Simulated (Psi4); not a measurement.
# C2F6O (SMILES FC(F)(F)OC(F)(F)F) at TPSSh/def2-SVP, part 2 of 2

Psi4 1.11. Earlier steps stand in the parts before.

**3. The doublet cation, same level**

Contents of input.inp:

```
memory 2.2 GB

molecule {
  1 2
  F      3.92437535    -0.72661859    -1.88925369
  C      1.46975339    -0.81161847    -1.49492454
  F      0.30211052     0.57315393    -3.22438299
  F      0.69424758    -3.17914295    -1.72917499
  O      1.07837221     0.07857481     0.90687957
  C     -1.29058846     0.82467648     1.64559241
  F     -1.25876547     0.92052339     4.13109249
  F     -1.85213947     3.09491786     0.75555030
  F     -3.06734675    -0.77444756     0.89862146
  units bohr
  symmetry c1
  no_reorient
  no_com
}

set basis def2-SVP
set reference uks
set puream true
set e_convergence 1e-09
set d_convergence 1e-08
set scf_type pk
set dft_radial_points 99
set dft_spherical_points 590
set maxiter 100

energy_value = gradient("tpssh")
print_variables()
```

Command:

```sh
$ psi4 -n 1 input.inp input.out
```

input.out:

```text
Psi4 1.11 release

gradient() will perform analytic gradient computation.

   => Loading Basis Set <=

    Name: DEF2-SVP
    Role: ORBITAL
    Keyword: BASIS

         ---------------------------------------------------------
                                   SCF
                              UKS Reference
                        1 Threads,   2098 MiB Core
         ---------------------------------------------------------

  ==> Geometry <==

    Molecular point group: c1
    Full point group: C1

    Geometry (in Bohr), charge = 1, multiplicity = 2:

       Center              X                  Y                   Z               Mass
    ------------   -----------------  -----------------  -----------------  -----------------
         F            3.924375350000    -0.726618590000    -1.889253690000    18.998403162730
         C            1.469753390000    -0.811618470000    -1.494924540000    12.000000000000
         F            0.302110520000     0.573153930000    -3.224382990000    18.998403162730
         F            0.694247580000    -3.179142950000    -1.729174990000    18.998403162730
         O            1.078372210000     0.078574810000     0.906879570000    15.994914619570
         C           -1.290588460000     0.824676480000     1.645592410000    12.000000000000
         F           -1.258765470000     0.920523390000     4.131092490000    18.998403162730
         F           -1.852139470000     3.094917860000     0.755550300000    18.998403162730
         F           -3.067346750000    -0.774447560000     0.898621460000    18.998403162730

  Running in c1 symmetry.

  Rotational constants: A =      0.09930  B =      0.03990  C =      0.03942 [cm^-1]
  Rotational constants: A =   2976.88111  B =   1196.23069  C =   1181.91597 [MHz]
  Nuclear repulsion =  565.577163981826061

  Charge       = 1
  Multiplicity = 2
  Electrons    = 73
  Nalpha       = 37
  Nbeta        = 36

  ==> Algorithm <==

  SCF Algorithm Type is PK.
  DIIS enabled.
  MOM disabled.
  Fractional occupation disabled.
  Guess Type is SAD.
  Energy threshold   = 1.00e-09
  Density threshold  = 1.00e-08
  Integral threshold = 1.00e-12

  ==> Primary Basis <==

  Basis Set: DEF2-SVP
    Blend: DEF2-SVP
    Number of shells: 54
    Number of basis functions: 126
    Number of Cartesian functions: 135
    Spherical Harmonics?: true
    Max angular momentum: 2

  ==> DFT Potential <==

   => LibXC <=

    Version 7.1.2

   => Composite Functional: TPSSH <=

    TPSSh Hyb-GGA Exchange-Correlation Functional

    Deriv               =              1
    GGA                 =           TRUE
    Meta                =           TRUE

    Exchange Hybrid     =           TRUE
    MP2 Hybrid          =          FALSE

   => Exchange Functionals <=

    0.9000   Tao, Perdew, Staroverov & Scuseria

   => Exact (HF) Exchange <=

    0.1000               HF

   => Correlation Functionals <=

    1.0000   Tao, Perdew, Staroverov & Scuseria

   => LibXC Density Thresholds  <==

    XC_HYB_MGGA_XC_TPSSH:  1.00E-15

   => Molecular Quadrature <=

    Radial Scheme          =       TREUTLER
    Pruning Scheme         =           NONE
    Nuclear Scheme         =       TREUTLER

    Blocking Scheme        =         OCTREE
    BS radius alpha        =              1
    Pruning alpha          =              1
    Radial Points          =             99
    Spherical Points       =            590
    Total Points           =         495014
    Total Blocks           =           3571
    Max Points             =            256
    Max Functions          =            121
    Weights Tolerance      =       1.00E-15

  ==> Integral Setup <==

  Using in-core PK algorithm.
   Calculation information:
      Number of atoms:                   9
      Number of AO shells:              54
      Number of primitives:            108
      Number of atomic orbitals:       135
      Number of basis functions:       126

      Integral cutoff                 1.00e-12
      Number of threads:                 1

  Performing in-core PK
  Using 64024002 doubles for integral storage.
  We computed 847213 shell quartets total.
  Whereas there are 1103355 unique shell quartets.

  ==> DiskJK: Disk-Based J/K Matrices <==

    J tasked:                  Yes
    K tasked:                  Yes
    wK tasked:                  No
    Memory [MiB]:             1416
    Schwarz Cutoff:          1E-12

  Cached 4.8% of DFT collocation blocks in 0.160 [GiB].

  Minimum eigenvalue in the overlap matrix is 8.0983996473E-03.
  Reciprocal condition number of the overlap matrix is 1.8071132833E-03.
    Using symmetric orthogonalization.

  ==> Pre-Iterations <==

  SCF Guess: Superposition of Atomic Densities via on-the-fly atomic UHF (no occupation information).

   -------------------------
    Irrep   Nso     Nmo
   -------------------------
     A        126     126
   -------------------------
    Total     126     126
   -------------------------

  ==> Iterations <==

                        Total Energy        Delta E     RMS |[F,P]|

   @UKS iter SAD:  -749.91768440870999   -7.49918e+02   0.00000e+00
   @UKS iter   1:  -749.28811279999627    6.29572e-01   5.07069e-03 DIIS/ADIIS
   @UKS iter   2:  -748.90015544795529    3.87957e-01   9.77942e-03 DIIS/ADIIS
   @UKS iter   3:  -749.36912318129885   -4.68968e-01   3.01709e-03 DIIS/ADIIS
   @UKS iter   4:  -749.42170221314575   -5.25790e-02   3.55654e-04 DIIS/ADIIS
   @UKS iter   5:  -749.41973779545674    1.96442e-03   7.01336e-04 DIIS/ADIIS
   @UKS iter   6:  -749.42261324602259   -2.87545e-03   7.63182e-05 DIIS
   @UKS iter   7:  -749.42263782379791   -2.45778e-05   5.15339e-05 DIIS
   @UKS iter   8:  -749.42265018165153   -1.23579e-05   2.80955e-05 DIIS
   @UKS iter   9:  -749.42265509417678   -4.91253e-06   9.33693e-06 DIIS
   @UKS iter  10:  -749.42265575814952   -6.63973e-07   3.20397e-06 DIIS
   @UKS iter  11:  -749.42265589899671   -1.40847e-07   1.35738e-06 DIIS
   @UKS iter  12:  -749.42265592109607   -2.20994e-08   8.40798e-07 DIIS
   @UKS iter  13:  -749.42265594269315   -2.15971e-08   5.56434e-07 DIIS
   @UKS iter  14:  -749.42265595099877   -8.30562e-09   3.10847e-07 DIIS
   @UKS iter  15:  -749.42265595211143   -1.11265e-09   1.57612e-07 DIIS
   @UKS iter  16:  -749.42265595232209   -2.10662e-10   9.49620e-08 DIIS
   @UKS iter  17:  -749.42265595237689   -5.47971e-11   2.68457e-08 DIIS
   @UKS iter  18:  -749.42265595237973   -2.84217e-12   1.17137e-08 DIIS
   @UKS iter  19:  -749.42265595238155   -1.81899e-12   3.63211e-09 DIIS
  Energy and wave function converged.

  ==> Post-Iterations <==

   Electrons on quadrature grid:
      Nalpha   =   36.9999996682 ; deviation = -3.318e-07
      Nbeta    =   35.9999995110 ; deviation = -4.890e-07
      Ntotal   =   72.9999991792 ; deviation = -8.208e-07

   @Spin Contamination Metric:   3.125037551E-03
   @S^2 Expected:                7.500000000E-01
   @S^2 Observed:                7.531250376E-01
   @S   Expected:                5.000000000E-01
   @S   Observed:                5.000000000E-01

    Orbital Energies [Eh]
    ---------------------

    Alpha Occupied:

       1A    -24.942023     2A    -24.941940     3A    -24.928445
       4A    -24.928375     5A    -24.917726     6A    -24.917698
       7A    -19.542645     8A    -10.717676     9A    -10.717656
      10A     -1.600964    11A     -1.571430    12A     -1.482453
      13A     -1.478509    14A     -1.473346    15A     -1.469476
      16A     -1.442035    17A     -1.066382    18A     -0.929360
      19A     -0.906019    20A     -0.896414    21A     -0.884599
      22A     -0.856546    23A     -0.843448    24A     -0.797990
      25A     -0.771098    26A     -0.732928    27A     -0.730041
      28A     -0.723602    29A     -0.718174    30A     -0.712461
      31A     -0.699553    32A     -0.685753    33A     -0.683215
      34A     -0.678272    35A     -0.671767    36A     -0.658464
      37A     -0.657960

    Alpha Virtual:

      38A     -0.158309    39A     -0.143462    40A     -0.130039
      41A     -0.116106    42A     -0.078473    43A     -0.064366
      44A     -0.061295    45A     -0.000043    46A      0.050089
      47A      0.121635    48A      0.144641    49A      0.168028
      50A      0.214823    51A      0.223354    52A      0.257643
      53A      0.373144    54A      0.599964    55A      0.637332
      56A      0.751918    57A      0.784641    58A      0.798965
      59A      0.818862    60A      0.842411    61A      0.847353
      62A      0.878044    63A      0.901355    64A      0.950933
      65A      0.957366    66A      1.019574    67A      1.053164
      68A      1.058156    69A      1.083519    70A      1.116665
      71A      1.154872    72A      1.160579    73A      1.178496
      74A      1.215614    75A      1.224878    76A      1.247225
      77A      1.253640    78A      1.305786    79A      1.371596
      80A      1.459063    81A      1.512440    82A      1.531548
      83A      1.561580    84A      1.598506    85A      1.598555
      86A      1.619726    87A      1.636700    88A      1.672455
      89A      1.678400    90A      1.780731    91A      1.904373
      92A      2.296986    93A      2.360622    94A      2.374261
      95A      2.680668    96A      2.708992    97A      2.710041
      98A      2.733479    99A      2.736652   100A      2.744671
     101A      2.745309   102A      2.747312   103A      2.754050
     104A      2.757302   105A      2.762819   106A      2.763706
     107A      2.769998   108A      2.774777   109A      2.779682
     110A      2.840166   111A      2.909614   112A      2.968302
     113A      2.989574   114A      2.995992   115A      3.150272
     116A      3.177610   117A      3.274733   118A      3.301058
     119A      3.319463   120A      3.361623   121A      3.435822
     122A      3.453593   123A      3.559592   124A      3.582079
     125A      3.599176   126A      3.609300

    Beta Occupied:

       1A    -24.937500     2A    -24.937419     3A    -24.926266
       4A    -24.926198     5A    -24.915563     6A    -24.915536
       7A    -19.525887     8A    -10.718247     9A    -10.718227
      10A     -1.592563    11A     -1.566652    12A     -1.475167
      13A     -1.470905    14A     -1.468534    15A     -1.464818
      16A     -1.414847    17A     -1.060367    18A     -0.924719
      19A     -0.901750    20A     -0.879912    21A     -0.874873
      22A     -0.852444    23A     -0.841477    24A     -0.785514
      25A     -0.729557    26A     -0.725171    27A     -0.718177
      28A     -0.712044    29A     -0.705515    30A     -0.698882
      31A     -0.689336    32A     -0.669362    33A     -0.667529
      34A     -0.666044    35A     -0.653936    36A     -0.653318

    Beta Virtual:

      37A     -0.611950    38A     -0.149121    39A     -0.140591
      40A     -0.127653    41A     -0.110162    42A     -0.064978
      43A     -0.062176    44A     -0.059362    45A      0.006301
      46A      0.052251    47A      0.122229    48A      0.148727
      49A      0.170407    50A      0.216551    51A      0.225180
      52A      0.258676    53A      0.374794    54A      0.608718
      55A      0.669950    56A      0.758376    57A      0.789425
      58A      0.804217    59A      0.823133    60A      0.844655
      61A      0.850893    62A      0.883704    63A      0.904189
      64A      0.964088    65A      0.969140    66A      1.026653
      67A      1.056907    68A      1.061534    69A      1.090344
      70A      1.124425    71A      1.159720    72A      1.165174
      73A      1.181128    74A      1.221770    75A      1.226926
      76A      1.253696    77A      1.257723    78A      1.313080
      79A      1.373791    80A      1.463851    81A      1.516969
      82A      1.534047    83A      1.564512    84A      1.603767
      85A      1.609803    86A      1.622342    87A      1.639148
      88A      1.676070    89A      1.680384    90A      1.784997
      91A      1.906976    92A      2.338363    93A      2.390012
      94A      2.409801    95A      2.703158    96A      2.713327
      97A      2.715799    98A      2.742330    99A      2.746415
     100A      2.750912   101A      2.753850   102A      2.755166
     103A      2.761618   104A      2.762867   105A      2.768165
     106A      2.769061   107A      2.775649   108A      2.785336
     109A      2.787258   110A      2.845614   111A      2.918078
     112A      2.979164   113A      2.995907   114A      3.002049
     115A      3.155665   116A      3.183792   117A      3.279418
     118A      3.306314   119A      3.323172   120A      3.366662
     121A      3.441793   122A      3.458846   123A      3.562570
     124A      3.586312   125A      3.601822   126A      3.611686

    Final Occupation by Irrep:
              A
    DOCC [    36 ]
    SOCC [     1 ]
    NA   [    37 ]
    NB   [    36 ]

  @UKS Final Energy:  -749.42265595238155

   => Energetics <=

    Nuclear Repulsion Energy =            565.5771639818260610
    One-Electron Energy =               -2145.7159744928458167
    Two-Electron Energy =                 904.6242193257031659
    DFT Exchange-Correlation Energy =     -73.9080647670649000
    Empirical Dispersion Energy =           0.0000000000000000
    VV10 Nonlocal Energy =                  0.0000000000000000
    Total Energy =                       -749.4226559523815467

  UHF NO Occupations:
  HONO-2 :   35  A 1.9997417
  HONO-1 :   36  A 1.9990461
  HONO-0 :   37  A 1.0000000
  LUNO+0 :   38  A 0.0009539
  LUNO+1 :   39  A 0.0002583
  LUNO+2 :   40  A 0.0001161
  LUNO+3 :   41  A 0.0000767

Computation Completed

Properties will be evaluated at   0.000000,   0.000000,   0.000000 [a0]

Properties computed using the SCF density matrix

 Multipole Moments:

 ------------------------------------------------------------------------------------
     Multipole            Electronic (a.u.)      Nuclear  (a.u.)        Total (a.u.)
 ------------------------------------------------------------------------------------

 L = 1.  Multiply by 2.5417464519 to convert [e a0] to [Debye]
 Dipole X            :          1.7829885           -1.6156969            0.1672916
 Dipole Y            :          0.1298050           -0.1175787            0.0122263
 Dipole Z            :          1.4995870           -1.3588830            0.1407040
 Magnitude           :                                                    0.2189373

 ------------------------------------------------------------------------------------

	total time  =        241 seconds =       4.02 minutes

         ------------------------------------------------------------
                                   SCF GRAD
         ------------------------------------------------------------

  ==> Geometry <==

    Molecular point group: c1
    Full point group: C1

    Geometry (in Bohr), charge = 1, multiplicity = 2:

       Center              X                  Y                   Z               Mass
    ------------   -----------------  -----------------  -----------------  -----------------
         F            3.924375350000    -0.726618590000    -1.889253690000    18.998403162730
         C            1.469753390000    -0.811618470000    -1.494924540000    12.000000000000
         F            0.302110520000     0.573153930000    -3.224382990000    18.998403162730
         F            0.694247580000    -3.179142950000    -1.729174990000    18.998403162730
         O            1.078372210000     0.078574810000     0.906879570000    15.994914619570
         C           -1.290588460000     0.824676480000     1.645592410000    12.000000000000
         F           -1.258765470000     0.920523390000     4.131092490000    18.998403162730
         F           -1.852139470000     3.094917860000     0.755550300000    18.998403162730
         F           -3.067346750000    -0.774447560000     0.898621460000    18.998403162730

  Nuclear repulsion =  565.577163981826061

  ==> Basis Set <==

  Basis Set: DEF2-SVP
    Blend: DEF2-SVP
    Number of shells: 54
    Number of basis functions: 126
    Number of Cartesian functions: 135
    Spherical Harmonics?: true
    Max angular momentum: 2

  ==> DirectJKGrad: Integral-Direct SCF Gradients <==

    Gradient:                    1
    J tasked:                  Yes
    K tasked:                  Yes
    wK tasked:                  No
    Integrals threads:           1
    Schwarz Cutoff:          1E-12

  ==> DFT Potential <==

   => LibXC <=

    Version 7.1.2

   => Composite Functional: TPSSH <=

    TPSSh Hyb-GGA Exchange-Correlation Functional

    Deriv               =              1
    GGA                 =           TRUE
    Meta                =           TRUE

    Exchange Hybrid     =           TRUE
    MP2 Hybrid          =          FALSE

   => Exchange Functionals <=

    0.9000   Tao, Perdew, Staroverov & Scuseria

   => Exact (HF) Exchange <=

    0.1000               HF

   => Correlation Functionals <=

    1.0000   Tao, Perdew, Staroverov & Scuseria

   => LibXC Density Thresholds  <==

    XC_HYB_MGGA_XC_TPSSH:  1.00E-15

   => Molecular Quadrature <=

    Radial Scheme          =       TREUTLER
    Pruning Scheme         =           NONE
    Nuclear Scheme         =       TREUTLER

    Blocking Scheme        =         OCTREE
    BS radius alpha        =              1
    Pruning alpha          =              1
    Radial Points          =             99
    Spherical Points       =            590
    Total Points           =         495014
    Total Blocks           =           3571
    Max Points             =            256
    Max Functions          =            121
    Weights Tolerance      =       1.00E-15

  -Total Gradient:
     Atom            X                  Y                   Z
    ------   -----------------  -----------------  -----------------
       1        0.006791415340    -0.004411464776    -0.010079290084
       2       -0.033646032883     0.025314826892     0.085531984437
       3        0.002059236001    -0.002122261797    -0.016329682936
       4        0.003271328379    -0.003635900631    -0.017445719275
       5       -0.017080286017    -0.001250061277    -0.014371712248
       6        0.080515833759    -0.021892986516    -0.046112101700
       7       -0.009137875753     0.004238938320     0.008110519231
       8       -0.016897466381     0.002646764447     0.005986524664
       9       -0.015875094248     0.001111897737     0.004710130833

	total time  =         25 seconds =       0.42 minutes

  Variable Map:
  ----------------------------------------------------------------------------
  "CURRENT ENERGY"              =>    -749.422655952382
  "CURRENT REFERENCE ENERGY"    =>    -749.422655952382
  "DD SOLVATION ENERGY"         =>       0.000000000000
  "DFT FUNCTIONAL TOTAL ENERGY" =>    -749.422655952382
  "DFT TOTAL ENERGY"            =>    -749.422655952382
  "DFT VV10 ENERGY"             =>       0.000000000000
  "DFT XC ENERGY"               =>     -73.908064767065
  "GRID ELECTRONS ALPHA"        =>      36.999999668220
  "GRID ELECTRONS BETA"         =>      35.999999510974
  "GRID ELECTRONS TOTAL"        =>      72.999999179194
  "NUCLEAR REPULSION ENERGY"    =>     565.577163981826
  "ONE-ELECTRON ENERGY"         =>   -2145.715974492846
  "PCM POLARIZATION ENERGY"     =>       0.000000000000
  "PE ENERGY"                   =>       0.000000000000
  "SCF ITERATION ENERGY"        =>    -749.422655952382
  "SCF ITERATIONS"              =>      19.000000000000
  "SCF TOTAL ENERGY"            =>    -749.422655952382
  "TWO-ELECTRON ENERGY"         =>     904.624219325703
  "XC GRID RADIAL POINTS"       =>      99.000000000000
  "XC GRID SPHERICAL POINTS"    =>     590.000000000000
  "XC GRID TOTAL POINTS"        =>  495014.000000000000

  Array Variable Map:
  ----------------------------------------------------------------------------
  "CURRENT DIPOLE"              =>       0.167291597156 ... 0.140703950798 1 by 3
  "CURRENT GRADIENT"            =>       0.006791415340 ... 0.004710130833 9 by 3
  "DFT TOTAL GRADIENT"          =>       0.006791415340 ... 0.004710130833 9 by 3
  "SCF DIPOLE"                  =>       0.167291597156 ... 0.140703950798 1 by 3
  "SCF TOTAL ENERGIES"          =>    -749.917684408710 ... -749.422655952382 1 by 20
  "SCF TOTAL GRADIENT"          =>       0.006791415340 ... 0.004710130833 9 by 3

    Psi4 run time: 0:04:26.01
```

Run time: 4.5 min. Hardware: 1 thread of Intel Xeon Platinum 8259CL at 2.50GHz (Skylake/Cascade Lake), shared host; peak memory 0.89 GiB.

**4. What came out**

This closing draws on all 2 parts.

At TPSSh/def2-SVP:

| quantity | value |
| --- | --- |
| singlet C2F6O: total energy | -749.91728 Eh |
| singlet C2F6O: dipole moment | 0.08 D |
| singlet C2F6O: HOMO energy | -10.14 eV |
| singlet C2F6O: LUMO energy | 3.28 eV |
| singlet C2F6O: HOMO–LUMO gap | 13.42 eV |
| singlet C2F6O: largest force on an atom | 0.467 eV/Å |
| doublet cation: total energy | -749.42266 Eh |
| doublet cation: HOMO energy (highest over α and β) | -17.78 eV |
| doublet cation: LUMO energy (lowest over α and β) | -16.65 eV |
| doublet cation: ⟨S²⟩ | 0.753 |
| doublet cation: largest force on an atom | 4.902 eV/Å |
| vertical ionisation energy (to the doublet cation) | 13.460 eV |

What this shows: The vertical ionisation energy comes to 13.46 eV (1299 kJ/mol). The largest force (singlet C2F6O) is 0.47 eV/Å: the shape isn't a stationary point for this species at this level. −ε(HOMO) before ionisation, 10.14 eV, is 3.32 eV below this ionisation energy. Mulliken charges (singlet C2F6O) run from -0.30 on O5 to +0.58 on C2; they depend strongly on the basis.
